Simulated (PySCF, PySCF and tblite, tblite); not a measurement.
# C₅H₁₃AlSi: a path driven as a shift of bonds, and NMR exchange

How fast is a shift of bonds in C₅H₁₃AlSi (`C=C([SiH3])[CH2][Al]([CH3])[CH3]`), and when do the exchanging lines merge?

Programs: PySCF 2.14.0 with density-fitted response routines of our own, and tblite 0.8.0. All values are computed, except where a source is named. Atoms count from 0 throughout.

### 1 The starting structure

20 atoms, charge 0, multiplicity 1; geometry from: force field or distance geometry start.

Bonds of the start (Å): Al4–C5 1.99, Al4–C6 1.98, C0–C1 1.34, C0–H7 1.08, C0–H8 1.08, C1–C3 1.50, C1–Si2 1.86, C3–Al4 1.99, C3–H12 1.12, C3–H13 1.12, C5–H14 1.12, C5–H15 1.09, C5–H16 1.11, C6–H17 1.12, C6–H18 1.10, C6–H19 1.10, Si2–H10 1.46, Si2–H11 1.47, Si2–H9 1.48.

### 2 GFN2-xTB relaxation, start minimum

Job settings and geometry (Å):

```
{"job": {"xc": "GFN2-xTB", "basis": "xTB", "kind": "relax"}, "charge": 0, "multiplicity": 1}
C      1.682000    -1.509200    -0.861600
C      1.510100    -0.507300     0.012400
Si     2.688400     0.927700    -0.006500
C      0.395000    -0.538900     1.018800
Al    -1.324000     0.037300     0.199400
C     -1.457500     1.843300    -0.636500
C     -2.881400    -1.192000     0.148100
H      1.004800    -2.352500    -0.860500
H      2.481200    -1.486200    -1.590300
H      2.296700     1.903100     1.030400
H      4.046900     0.457500     0.233700
H      2.606000     1.576100    -1.326100
H      0.602900     0.147300     1.878800
H      0.284300    -1.569800     1.443000
H     -0.486100     2.379400    -0.517500
H     -1.695300     1.740500    -1.699400
H     -2.251100     2.427500    -0.126500
H     -3.175200    -1.459700     1.190200
H     -2.606000    -2.115600    -0.390900
H     -3.727000    -0.697800    -0.354100
```

Started as:

```bash
$ OMP_NUM_THREADS=1 python ens_run.py task.json out
```

One launch serves the whole session.

Log:

```text
step      E/eV     max force
  0    -545.42509    0.844
  1    -545.47692    0.563
  2    -545.50422    0.399
  3    -545.51626    0.234
  4    -545.52640    0.154
  5    -545.52969    0.155
  6    -545.53598    0.244
  7    -545.54116    0.210
  8    -545.54539    0.212
  9    -545.54740    0.147
 10    -545.54857    0.098
 11    -545.54938    0.092
 12    -545.54994    0.069
 13    -545.55033    0.061
 14    -545.55068    0.056
 15    -545.55104    0.063
 16    -545.55147    0.063
 17    -545.55200    0.084
 18    -545.55261    0.076
 19    -545.55319    0.061
 20    -545.55363    0.060
 21    -545.55394    0.047
 22    -545.55420    0.042
 23    -545.55442    0.039
 24    -545.55463    0.043
 25    -545.55482    0.040
 26    -545.55501    0.048
 27    -545.55521    0.046
 28    -545.55547    0.054
 29    -545.55582    0.062
 30    -545.55628    0.064
 31    -545.55681    0.057
 32    -545.55730    0.050
 33    -545.55774    0.060
 34    -545.55819    0.060
 35    -545.55870    0.055
 36    -545.55920    0.047
 37    -545.55959    0.052
 38    -545.55987    0.043
 39    -545.56013    0.037
 40    -545.56040    0.034
 41    -545.56065    0.033
 42    -545.56083    0.028
 43    -545.56096    0.028
 44    -545.56109    0.034
 45    -545.56123    0.030
 46    -545.56132    0.021
 47    -545.56138    0.018
 48    -545.56142    0.022
 49    -545.56150    0.023
 50    -545.56161    0.031
 51    -545.56175    0.028
 52    -545.56187    0.024
 53    -545.56197    0.026
 54    -545.56209    0.031
 55    -545.56226    0.036
 56    -545.56244    0.028
 57    -545.56260    0.026
 58    -545.56272    0.026
 59    -545.56286    0.040
 60    -545.56310    0.053
 61    -545.56339    0.045
 62    -545.56363    0.029
 63    -545.56377    0.025
 64    -545.56387    0.027
 65    -545.56400    0.033
 66    -545.56414    0.031
 67    -545.56424    0.029
 68    -545.56430    0.020
 69    -545.56436    0.017
 70    -545.56445    0.028
 71    -545.56459    0.041
 72    -545.56473    0.043
 73    -545.56483    0.027
 74    -545.56489    0.016
 75    -545.56494    0.015
 76    -545.56501    0.031
 77    -545.56510    0.041
 78    -545.56520    0.034
 79    -545.56528    0.022
 80    -545.56535    0.021
 81    -545.56542    0.025
 82    -545.56550    0.030
 83    -545.56555    0.021
 84    -545.56558    0.010
 85    -545.56559    0.009
 86    -545.56561    0.010
 87    -545.56563    0.014
 88    -545.56566    0.012
 89    -545.56569    0.013
 90    -545.56571    0.014
 91    -545.56576    0.015
 92    -545.56582    0.023
 93    -545.56590    0.023
 94    -545.56595    0.015
 95    -545.56599    0.014
 96    -545.56602    0.014
 97    -545.56607    0.023
 98    -545.56616    0.032
 99    -545.56630    0.031
100    -545.56643    0.019
101    -545.56653    0.021
102    -545.56661    0.018
103    -545.56667    0.019
104    -545.56673    0.013
105    -545.56677    0.015
106    -545.56682    0.016
107    -545.56689    0.021
108    -545.56700    0.024
109    -545.56713    0.029
110    -545.56726    0.027
111    -545.56737    0.025
112    -545.56745    0.018
113    -545.56750    0.016
114    -545.56754    0.014
115    -545.56757    0.014
116    -545.56762    0.021
117    -545.56769    0.029
118    -545.56779    0.029
119    -545.56789    0.027
120    -545.56797    0.028
121    -545.56804    0.021
122    -545.56811    0.018
123    -545.56816    0.019
124    -545.56821    0.018
125    -545.56826    0.019
126    -545.56832    0.022
127    -545.56839    0.027
128    -545.56846    0.025
129    -545.56856    0.030
130    -545.56869    0.040
131    -545.56888    0.041
132    -545.56910    0.049
133    -545.56931    0.048
134    -545.56949    0.037
135    -545.56965    0.032
136    -545.56978    0.045
137    -545.57001    0.046
138    -545.57024    0.034
139    -545.57045    0.023
140    -545.57053    0.022
141    -545.57064    0.022
142    -545.57073    0.025
143    -545.57084    0.030
144    -545.57092    0.028
145    -545.57101    0.021
146    -545.57110    0.023
147    -545.57121    0.025
148    -545.57131    0.029
149    -545.57140    0.024
150    -545.57148    0.022
151    -545.57154    0.016
152    -545.57161    0.027
153    -545.57169    0.027
154    -545.57181    0.028
155    -545.57193    0.026
156    -545.57203    0.023
157    -545.57211    0.027
158    -545.57219    0.024
159    -545.57228    0.028
160    -545.57237    0.024
161    -545.57243    0.018
162    -545.57249    0.020
163    -545.57259    0.023
164    -545.57273    0.030
165    -545.57290    0.033
166    -545.57309    0.031
167    -545.57331    0.034
168    -545.57369    0.041
169    -545.57420    0.078
170    -545.57539    0.073
171    -545.57688    0.057
172    -545.57554    0.132
173    -545.57812    0.074
174    -545.57883    0.088
175    -545.58010    0.072
176    -545.58161    0.127
177    -545.58347    0.088
178    -545.58588    0.100
179    -545.58913    0.116
180    -545.59229    0.123
181    -545.59486    0.135
182    -545.59658    0.175
183    -545.59786    0.245
184    -545.60084    0.086
185    -545.60209    0.075
186    -545.60551    0.110
187    -545.60754    0.098
188    -545.60878    0.121
189    -545.60986    0.095
190    -545.61082    0.071
191    -545.61221    0.090
192    -545.61279    0.073
193    -545.61352    0.053
194    -545.61410    0.047
195    -545.61449    0.040
196    -545.61484    0.039
197    -545.61517    0.049
198    -545.61545    0.040
199    -545.61564    0.035
200    -545.61577    0.030
201    -545.61590    0.029
202    -545.61603    0.025
203    -545.61617    0.025
204    -545.61630    0.023
205    -545.61641    0.026
206    -545.61652    0.028
207    -545.61664    0.024
208    -545.61674    0.020
209    -545.61682    0.020
210    -545.61689    0.020
211    -545.61699    0.022
212    -545.61710    0.022
213    -545.61722    0.019
214    -545.61732    0.017
215    -545.61739    0.015
216    -545.61746    0.017
217    -545.61752    0.018
218    -545.61758    0.015
219    -545.61763    0.017
220    -545.61769    0.025
221    -545.61776    0.028
222    -545.61783    0.019
223    -545.61791    0.022
224    -545.61799    0.025
225    -545.61808    0.026
226    -545.61819    0.022
227    -545.61833    0.023
228    -545.61850    0.032
229    -545.61869    0.038
230    -545.61889    0.046
231    -545.61913    0.037
232    -545.61931    0.049
233    -545.61967    0.043
234    -545.62008    0.052
235    -545.62057    0.054
236    -545.62076    0.058
237    -545.62112    0.043
238    -545.62151    0.040
239    -545.62183    0.042
240    -545.62223    0.047
241    -545.62267    0.038
242    -545.62307    0.044
243    -545.62352    0.066
244    -545.62402    0.075
245    -545.62470    0.069
246    -545.62516    0.049
247    -545.62562    0.056
248    -545.62615    0.067
249    -545.62680    0.126
250    -545.62747    0.087
251    -545.62838    0.065
252    -545.62904    0.068
253    -545.62973    0.116
254    -545.63048    0.089
255    -545.63125    0.057
256    -545.63224    0.062
257    -545.63260    0.047
258    -545.63299    0.041
259    -545.63326    0.034
260    -545.63347    0.029
261    -545.63381    0.036
262    -545.63410    0.041
263    -545.63430    0.039
264    -545.63443    0.032
265    -545.63457    0.025
266    -545.63475    0.024
267    -545.63485    0.022
268    -545.63492    0.023
269    -545.63498    0.021
270    -545.63505    0.024
271    -545.63513    0.020
272    -545.63520    0.016
273    -545.63525    0.014
274    -545.63529    0.014
275    -545.63533    0.015
276    -545.63536    0.013
277    -545.63539    0.012
278    -545.63543    0.017
279    -545.63547    0.013
280    -545.63551    0.014
281    -545.63557    0.015
282    -545.63563    0.019
283    -545.63571    0.024
284    -545.63577    0.020
285    -545.63583    0.012
286    -545.63586    0.014
287    -545.63589    0.014
288    -545.63591    0.014
289    -545.63594    0.012
290    -545.63597    0.010
291    -545.63599    0.011
292    -545.63602    0.012
293    -545.63605    0.012
294    -545.63608    0.012
295    -545.63612    0.015
296    -545.63615    0.015
297    -545.63618    0.012
298    -545.63621    0.014
299    -545.63624    0.014
300    -545.63628    0.013
301    -545.63630    0.010
302    -545.63632    0.009
303    -545.63634    0.009
304    -545.63636    0.016
305    -545.63640    0.018
306    -545.63644    0.014
307    -545.63646    0.012
308    -545.63649    0.011
309    -545.63651    0.011
310    -545.63653    0.011
311    -545.63655    0.008
312    -545.63656    0.005
313    -545.63657    0.005
314    -545.63657    0.006
315    -545.63658    0.009
316    -545.63660    0.010
317    -545.63662    0.012
318    -545.63664    0.015
319    -545.63666    0.015
320    -545.63670    0.013
321    -545.63675    0.017
322    -545.63681    0.022
323    -545.63689    0.025
324    -545.63692    0.024
325    -545.63699    0.027
326    -545.63704    0.022
327    -545.63724    0.031
328    -545.63731    0.033
329    -545.63743    0.027
330    -545.63753    0.020
331    -545.63759    0.016
332    -545.63765    0.021
333    -545.63768    0.017
334    -545.63772    0.017
335    -545.63777    0.016
336    -545.63785    0.015
337    -545.63790    0.015
338    -545.63796    0.018
339    -545.63802    0.018
340    -545.63809    0.023
341    -545.63815    0.019
342    -545.63818    0.018
343    -545.63821    0.012
344    -545.63823    0.008
345    -545.63825    0.012
346    -545.63828    0.011
347    -545.63830    0.010
348    -545.63831    0.008
349    -545.63832    0.007
350    -545.63834    0.011
351    -545.63835    0.011
352    -545.63836    0.009
353    -545.63837    0.009
354    -545.63838    0.008
355    -545.63840    0.009
356    -545.63842    0.012
357    -545.63844    0.015
358    -545.63846    0.018
359    -545.63849    0.012
360    -545.63851    0.008
361    -545.63853    0.011
362    -545.63854    0.012
363    -545.63856    0.011
364    -545.63858    0.012
365    -545.63860    0.014
366    -545.63861    0.017
367    -545.63863    0.012
368    -545.63866    0.011
369    -545.63870    0.017
370    -545.63873    0.015
371    -545.63875    0.010
372    -545.63877    0.010
373    -545.63879    0.010
374    -545.63885    0.017
375    -545.63891    0.022
376    -545.63895    0.023
377    -545.63888    0.033
378    -545.63900    0.013
379    -545.63902    0.013
380    -545.63907    0.012
381    -545.63910    0.011
382    -545.63913    0.012
383    -545.63914    0.013
384    -545.63916    0.010
385    -545.63918    0.009
386    -545.63922    0.010
387    -545.63923    0.011
388    -545.63926    0.012
389    -545.63927    0.009
390    -545.63929    0.009
391    -545.63930    0.009
392    -545.63932    0.009
393    -545.63935    0.009
394    -545.63936    0.009
395    -545.63938    0.015
396    -545.63941    0.014
397    -545.63943    0.011
398    -545.63944    0.015
399    -545.63945    0.009
400    -545.63946    0.007
401    -545.63948    0.007
402    -545.63949    0.006
403    -545.63950    0.008
404    -545.63951    0.008
405    -545.63952    0.009
406    -545.63953    0.010
407    -545.63955    0.008
408    -545.63956    0.007
409    -545.63957    0.008
410    -545.63958    0.014
411    -545.63961    0.017
412    -545.63966    0.016
413    -545.63968    0.010
414    -545.63970    0.011
415    -545.63973    0.011
416    -545.63975    0.017
417    -545.63978    0.020
418    -545.63980    0.013
419    -545.63983    0.011
420    -545.63984    0.010
421    -545.63986    0.012
422    -545.63988    0.013
423    -545.63990    0.010
424    -545.63991    0.008
425    -545.63992    0.008
426    -545.63993    0.007
427    -545.63994    0.007
428    -545.63995    0.009
429    -545.63996    0.006
430    -545.63997    0.006
431    -545.63998    0.006
432    -545.63998    0.007
433    -545.63999    0.007
434    -545.64000    0.006
435    -545.64000    0.004
436    -545.64001    0.005
437    -545.64001    0.006
438    -545.64002    0.005
439    -545.64002    0.005
440    -545.64003    0.005
441    -545.64003    0.006
442    -545.64004    0.009
443    -545.64004    0.009
444    -545.64006    0.008
445    -545.64006    0.005
446    -545.64007    0.005
447    -545.64007    0.005
448    -545.64008    0.005
449    -545.64009    0.007
450    -545.64010    0.008
451    -545.64011    0.007
452    -545.64012    0.007
453    -545.64013    0.009
454    -545.64014    0.008
455    -545.64016    0.010
456    -545.64018    0.007
457    -545.64020    0.009
458    -545.64022    0.009
459    -545.64025    0.009
460    -545.64027    0.018
461    -545.64025    0.028
462    -545.64031    0.012
463    -545.64034    0.011
464    -545.64040    0.010
465    -545.64041    0.009
466    -545.64043    0.006
467    -545.64044    0.006
468    -545.64045    0.006
469    -545.64046    0.007
470    -545.64047    0.006
471    -545.64047    0.005
472    -545.64047    0.003
473    -545.64047    0.002
```

Gain 0.215 eV; displacement 1.76 Å root mean square.

### 3 Relaxed scan, to the middle

Job settings and geometry (Å):

```
{"job": {"xc": "GFN2-xTB", "basis": "xTB", "coordinate": [["d", [4, 3], 1], ["d", [4, 0], -1]], "kind": "drive"}, "charge": 0, "multiplicity": 1}
C      2.144753    -0.855898    -1.401596
C      1.533558    -0.557056    -0.256008
Si     1.994010     0.952809     0.768596
C      0.377800    -1.347514     0.262372
Al    -1.236672    -0.160117    -0.001660
C     -1.389285     0.841562    -1.715523
C     -2.561931    -0.071025     1.482682
H      1.861020    -1.712726    -1.996386
H      2.956264    -0.261117    -1.787848
H      0.724332     1.646613     1.091347
H      2.627951     0.544242     2.026963
H      2.881251     1.849591     0.029449
H      0.495591    -1.521939     1.341621
H      0.341523    -2.332304    -0.219627
H     -1.086565     1.889605    -1.610141
H     -0.744042     0.413365    -2.490784
H     -2.406964     0.858503    -2.119535
H     -2.831537    -1.066226     1.854183
H     -3.493650     0.415417     1.175556
H     -2.192557     0.484893     2.351233
```

Log:

```text
point  coordinate     E/eV
  0     -1.554     -545.63243
  1     -1.402     -545.61393
  2     -1.253     -545.58125
  3     -1.099     -545.55708
  4     -0.948     -545.50770
  5     -0.796     -545.45103
  6     -0.643     -545.38409
  7     -0.482     -545.45103
  8     -0.326     -545.45721
  9     -0.170     -545.41113
 10     -0.002     -545.38664
```

The highest point is number 6, 5.7 kcal/mol above the first.

### 4 Relaxed scan, from the middle, back

Job settings and geometry (Å):

```
{"job": {"xc": "GFN2-xTB", "basis": "xTB", "coordinate": [["d", [4, 3], 1], ["d", [4, 0], -1]], "kind": "drive"}, "charge": 0, "multiplicity": 1}
C      1.202425     0.521005    -1.046824
C      1.294143    -0.309317     0.088790
Si     2.021354     0.349896     1.701612
C      0.569050    -1.526803     0.089656
Al    -0.869298     0.020639    -0.508776
C     -1.776679    -0.480093    -2.201509
C     -1.727455     0.981727     1.002944
H      1.211057     0.029270    -2.020425
H      1.769667     1.442708    -1.048398
H      1.107018     0.146006     2.827099
H      3.253730    -0.413274     1.931784
H      2.340100     1.771738     1.551032
H      0.665228    -2.165556     0.960101
H      0.597235    -2.100644    -0.838972
H     -1.803041     0.348195    -2.915555
H     -1.318808    -1.327939    -2.718179
H     -2.817910    -0.746572    -2.000774
H     -2.208481     0.286242     1.697826
H     -2.520072     1.644183     0.643358
H     -1.043477     1.592962     1.598647
```

Log:

```text
point  coordinate     E/eV
  0     -0.171     -545.41843
  1     -0.329     -545.46247
  2     -0.482     -545.50386
  3     -0.634     -545.53281
  4     -0.786     -545.54940
  5     -0.940     -545.56271
  6     -1.092     -545.56217
  7     -1.250     -545.56763
```

### 5 Relaxed scan, from the middle, on

job is that of step 4.

Log:

```text
point  coordinate     E/eV
  0      0.165     -545.40587
  1      0.324     -545.44543
  2      0.479     -545.48529
  3      0.632     -545.51448
  4      0.785     -545.53953
  5      0.937     -545.54664
  6      1.094     -545.55248
  7      1.251     -545.55598
```

### 6 Nudged elastic band, leg 1

Job settings and geometry (Å):

```
{"job": {"xc": "GFN2-xTB", "basis": "xTB", "kind": "neb"}, "charge": 0, "multiplicity": 1}
C      2.304341     1.315031    -0.313367
C      1.629967     0.187623    -0.091054
Si     1.568057    -0.633336     1.601342
C      0.802083    -0.468437    -1.146315
Al    -1.117278    -0.121435    -0.616060
C     -2.412926    -1.622866    -0.802712
C     -1.587052     1.689829     0.063776
H      2.319380     1.792964    -1.282819
H      2.874043     1.801793     0.461202
H      0.141846    -0.927046     1.876819
H      2.303524    -1.902544     1.581523
H      2.110457     0.242476     2.639084
H      0.966471    -1.555488    -1.131694
H      1.099010    -0.112749    -2.140837
H     -2.274785    -2.173975    -1.739893
H     -2.326848    -2.364003    -0.000812
H     -3.450308    -1.272175    -0.790248
H     -1.594010     1.728876     1.158973
H     -2.576295     2.030388    -0.259840
H     -0.864899     2.446211    -0.263200
```

Log:

```text
image   E - E0 / eV
  0       0.0000
  1       0.0230
  2       0.0781
  3       0.2452
  4       0.0567
  5       0.0204
  6       0.0004
```

The run did not converge, so its numbers are no properties of the molecule.

### 7 Saddle search, leg 1

Job settings and geometry (Å):

```
{"job": {"xc": "GFN2-xTB", "basis": "xTB", "kind": "saddle"}, "charge": 0, "multiplicity": 1}
C      1.205135     0.517786    -0.986496
C      1.296853    -0.312536     0.149118
Si     2.024065     0.346677     1.761940
C      0.571761    -1.530021     0.149984
Al    -0.866587     0.017421    -0.448448
C     -1.773968    -0.483312    -2.141181
C     -1.724744     0.978508     1.063272
H      1.213767     0.026051    -1.960097
H      1.772378     1.439490    -0.988070
H      1.109729     0.142787     2.887427
H      3.256441    -0.416493     1.992112
H      2.342811     1.768519     1.611360
H      0.667939    -2.168775     1.020429
H      0.599946    -2.103863    -0.778644
H     -1.800331     0.344977    -2.855227
H     -1.316097    -1.331157    -2.657851
H     -2.815200    -0.749790    -1.940446
H     -2.205770     0.283024     1.758154
H     -2.517361     1.640964     0.703686
H     -1.040766     1.589744     1.658975
```

Log:

```text
step      E/eV     max force
  0    -545.38664   0.0816
  1    -545.38888   0.1037
  2    -545.39100   0.0948
  3    -545.39153   0.1843
  4    -545.39235   0.0428
  5    -545.39310   0.0671
  6    -545.39425   0.0274
  7    -545.39397   0.0825
  8    -545.39460   0.0210
  9    -545.39489   0.0264
 10    -545.39500   0.0082
 11    -545.39504   0.0397
 12    -545.39508   0.0096
 13    -545.39512   0.0145
 14    -545.39515   0.0199
 15    -545.39517   0.0230
 16    -545.39521   0.0081
 17    -545.39522   0.0037
lowest wavenumbers (cm-1): -192.4 39.2 59.0 83.2 88.4 100.9
```

Point group C1; 1 imaginary mode, 192i cm⁻¹, carried by Al4, C3, C0. Steps downhill from it reached both ends.

### 8 DFT refinement, start: PBE0-D3(BJ)/def2-SVP

Job settings and geometry (Å):

```
{"job": {"xc": "PBE0", "basis": "def2-SVP", "kind": "refine"}, "charge": 0, "multiplicity": 1}
C      2.304341     1.315031    -0.313367
C      1.629967     0.187623    -0.091054
Si     1.568057    -0.633336     1.601342
C      0.802083    -0.468437    -1.146315
Al    -1.117278    -0.121435    -0.616060
C     -2.412926    -1.622866    -0.802712
C     -1.587052     1.689829     0.063776
H      2.319380     1.792964    -1.282819
H      2.874043     1.801793     0.461202
H      0.141846    -0.927046     1.876819
H      2.303524    -1.902544     1.581523
H      2.110457     0.242476     2.639084
H      0.966471    -1.555488    -1.131694
H      1.099010    -0.112749    -2.140837
H     -2.274785    -2.173975    -1.739893
H     -2.326848    -2.364003    -0.000812
H     -3.450308    -1.272175    -0.790248
H     -1.594010     1.728876     1.158973
H     -2.576295     2.030388    -0.259840
H     -0.864899     2.446211    -0.263200
```

Log:

```text
step      E/eV     max force
  0    -19850.14578   0.8235
  1    -19850.23233   0.3375
  2    -19850.24837   0.1641
  3    -19850.25263   0.2207
  4    -19850.25314   0.1049
  5    -19850.25303   0.1440
  6    -19850.25521   0.0481
  7    -19850.25393   0.2380
  8    -19850.25567   0.0583
  9    -19850.25619   0.0520
 10    -19850.25616   0.1204
 11    -19850.25680   0.0618
 12    -19850.25748   0.0407
 13    -19850.25892   0.1409
 14    -19850.26125   0.1953
 15    -19850.26371   0.1660
 16    -19850.24922   0.4834
 17    -19850.26584   0.0981
 18    -19850.26619   0.1036
 19    -19850.26660   0.0756
 20    -19850.26430   0.2495
 21    -19850.26756   0.0748
 22    -19850.26829   0.0702
 23    -19850.26864   0.1165
 24    -19850.26913   0.0958
```

Run time: 8.9 min. Hardware: 1 thread of Arm Neoverse V2, shared host; peak memory 0.68 GiB.

Diagnosis: The run ended before it met its thresholds. Numbers from the part that failed are no properties of the molecule.

(Part 1 of 2 ends here.)
